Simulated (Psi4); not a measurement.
# CH3AlF2O (SMILES C[O][Al]([F])[F]) at SVWN5/6-31G(d) (spherical functions)

Aim: the vertical ionisation energy of CH3AlF2O at SVWN5/6-31G* (spherical functions), from 2 runs. 

The calculation is run with Psi4 1.11.

11 further runs of the same task are left out: 9 that didn't finish, 2 set aside as unsound or not needed.

## 1. The system as given

CH3AlF2O: 8 atoms, total charge 0, spin state singlet. SMILES: `C[O][Al]([F])[F]`. The coordinates come from a PBE0-D4/def2-TZVP relaxation.

Bond lengths: C1–O2 1.401 Å, O2–Al3 1.661 Å, Al3–F4 1.634 Å, Al3–F5 1.639 Å, C1–H6 1.095 Å, C1–H7 1.094 Å, C1–H8 1.094 Å. Angles: C1–O2–Al3 136.9°, O2–Al3–F4 119.6°, O2–Al3–F5 122.1°, F4–Al3–F5 118.3°, O2–C1–H6 112.5°, O2–C1–H7 109.7°, O2–C1–H8 109.7°, H6–C1–H7 108.4°, H6–C1–H8 108.4°, H7–C1–H8 108.1°.

## 2. A single-point energy at SVWN5/6-31G(d) (spherical functions)

The input, calc.dat:

```
memory 1600 mb

molecule system {
  0 1
  C
  O 1 1.401425
  Al 2 1.661455 1 136.87192
  F 3 1.633896 2 119.60591 1 179.95467
  F 3 1.638571 4 118.33168 2 179.99264
  H 1 1.095349 2 112.46939 3 0.01741
  H 1 1.093861 6 108.35082 2 121.43042
  H 1 1.093783 7 108.14279 6 -117.25393
  symmetry c1
}

set {
  basis 6-31G*
  reference rks
  puream true
  e_convergence 1e-09
  d_convergence 1e-08
  scf_type pk
  dft_radial_points 99
  dft_spherical_points 590
}

energy_value, wavefunction = energy("scf", dft_functional={"name": "SVWN5", "x_functionals": {"LDA_X": {}}, "c_functionals": {"LDA_C_VWN": {}}}, return_wfn=True)
```

Started as:

```bash
psi4 -i calc.dat -o calc.out -n 1
```

calc.out:

```text
[...]
  Running in c1 symmetry.
[...]
  Nuclear repulsion =  226.632048637696073
[...]
  Multiplicity = 1
[...]
  Nalpha       = 24
  Nbeta        = 24
[...]
    Number of basis functions: 80
[...]
   @RKS iter   1:  -553.78965103793644   -3.95874e-01   1.21210e-02 ADIIS/DIIS
[...]
   @RKS iter  13:  -554.16830230590188    0.00000e+00   1.12709e-09 DIIS
[...]
    Orbital Energies [Eh]
    ---------------------
    Doubly Occupied:
       1A    -55.130851     2A    -24.064862     3A    -24.064619
       4A    -18.616471     5A     -9.823385     6A     -3.931084
       7A     -2.564783     8A     -2.560342     9A     -2.559091
      10A     -1.036572    11A     -1.027547    12A     -0.913497
      13A     -0.617228    14A     -0.453972    15A     -0.406916
      16A     -0.406841    17A     -0.403918    18A     -0.378824
      19A     -0.357033    20A     -0.351143    21A     -0.339501
      22A     -0.331766    23A     -0.261006    24A     -0.255620
[...]
  @RKS Final Energy:  -554.16830230590188
   => Energetics <=
    Nuclear Repulsion Energy =            226.6320486376960730
    One-Electron Energy =               -1224.7138341941608815
    Two-Electron Energy =                 495.5492170560898444
    DFT Exchange-Correlation Energy =     -51.6357338055268116
    Empirical Dispersion Energy =           0.0000000000000000
    VV10 Nonlocal Energy =                  0.0000000000000000
    Total Energy =                       -554.1683023059018751
[...]
 Multipole Moments:
 ------------------------------------------------------------------------------------
     Multipole            Electronic (a.u.)      Nuclear  (a.u.)        Total (a.u.)
 ------------------------------------------------------------------------------------
 L = 1.  Multiply by 2.5417464519 to convert [e a0] to [Debye]
 Dipole X            :         -0.0003128            0.0001450           -0.0001678
 Dipole Y            :         -4.1261021            4.2949312            0.1688290
 Dipole Z            :          8.8105195           -9.6154290           -0.8049094
 Magnitude           :                                                    0.8224248
[...]
```

It took 9.3 s on 1 thread of Intel Xeon Platinum 8488C (Sapphire Rapids), shared host; peak memory 0.51 GiB.

## 3. The doublet cation: energy and gradient at USVWN5/6-31G(d) (spherical functions)

The input, input.inp:

```
memory 1600 mb

molecule system {
  1 2
  C     -0.239000     0.900700     0.881500
  O     -0.459800    -0.316300     0.222600
  Al     0.227600    -1.156300    -1.035300
  F     -0.392600    -2.602700    -1.474500
  F      1.520300    -0.581200    -1.861800
  H      0.609600     1.454200     0.465200
  H     -0.042800     0.715700     1.941600
  H     -1.131100     1.528900     0.804800
  units angstrom
  symmetry c1
}

set basis 6-31G*
set reference uks
set puream true
set e_convergence 1e-09
set d_convergence 1e-06
set scf_type pk
set dft_radial_points 99
set dft_spherical_points 590
set maxiter 100
set soscf true
set soscf_start_convergence 0.001

result, w = gradient('scf', dft_functional={"name": "SVWN5", "x_functionals": {"LDA_X": {}}, "c_functionals": {"LDA_C_VWN": {}}}, return_wfn=True)
oeprop(w, 'DIPOLE', 'QUADRUPOLE', 'MAYER_INDICES', title='SCF')
print_variables()
```

Started as:

```bash
psi4 -i input.inp -o input.out -n 1
```

input.out (excerpt; [...] marks lines left out):

```text
[...]
  Running in c1 symmetry.
[...]
  Nuclear repulsion =  226.632056692633483
[...]
  Multiplicity = 2
[...]
  Nalpha       = 24
  Nbeta        = 23
[...]
    Number of basis functions: 80
[...]
   @UKS iter   1:  -553.56220099371694   -1.68424e-01   9.05862e-03 ADIIS/DIIS
[...]
   @UKS iter  57:  -553.76735928378298   -8.07972e-10   7.81215e-07 SOKS, nmicro=conv
[...]
   @S^2 Observed:                7.521464591E-01
[...]
  @UKS Final Energy:  -553.76735928378298
   => Energetics <=
    Nuclear Repulsion Energy =            226.6320566926334834
    One-Electron Energy =               -1212.6101574672711649
    Two-Electron Energy =                 483.4461544771446597
    DFT Exchange-Correlation Energy =     -51.2354129862899228
    Empirical Dispersion Energy =           0.0000000000000000
    VV10 Nonlocal Energy =                  0.0000000000000000
    Total Energy =                       -553.7673592837829801
[...]
  -Total Gradient:
     Atom            X                  Y                   Z
    ------   -----------------  -----------------  -----------------
       1        0.004421676000     0.027206621368     0.005471892834
       2       -0.001371596721    -0.037184762013    -0.028635480468
       3       -0.011210269227     0.028584672573     0.032068258459
       4        0.003341655377     0.002978575948     0.000484588717
       5       -0.002395859102    -0.003895020198    -0.002329164488
       6       -0.007516024650    -0.010233706182     0.010659289728
       7       -0.002386455542     0.007915509327    -0.023122712004
       8        0.017076247772    -0.015399406540     0.005421413787
[...]
 Multipole Moments:
 ------------------------------------------------------------------------------------
     Multipole            Electronic (a.u.)      Nuclear  (a.u.)        Total (a.u.)
[...]
```

It took 5.9 min on 1 thread of Intel Xeon Platinum 8488C (Sapphire Rapids), shared host; peak memory 0.51 GiB.

## 4. What came out

Level: SVWN5/6-31G* (spherical functions).

| quantity | value |
| --- | --- |
| singlet CH3AlF2O: total energy | -554.16830 Eh |
| singlet CH3AlF2O: dipole moment | 2.09 D |
| singlet CH3AlF2O: HOMO energy | -6.96 eV |
| singlet CH3AlF2O: LUMO energy | -1.79 eV |
| singlet CH3AlF2O: HOMO–LUMO gap | 5.17 eV |
| doublet cation: total energy | -553.76736 Eh |
| doublet cation: HOMO energy (highest over α and β) | -14.60 eV |
| doublet cation: LUMO energy (lowest over α and β) | -14.53 eV |
| doublet cation: ⟨S²⟩ | 0.752 |
| doublet cation: largest force on an atom | 2.414 eV/Å |
| vertical ionisation energy (to the doublet cation) | 10.910 eV |

**Reading.** The vertical ionisation energy comes to 10.91 eV (1053 kJ/mol). The negative HOMO energy of the first species, 6.96 eV, lies 3.95 eV below that difference.
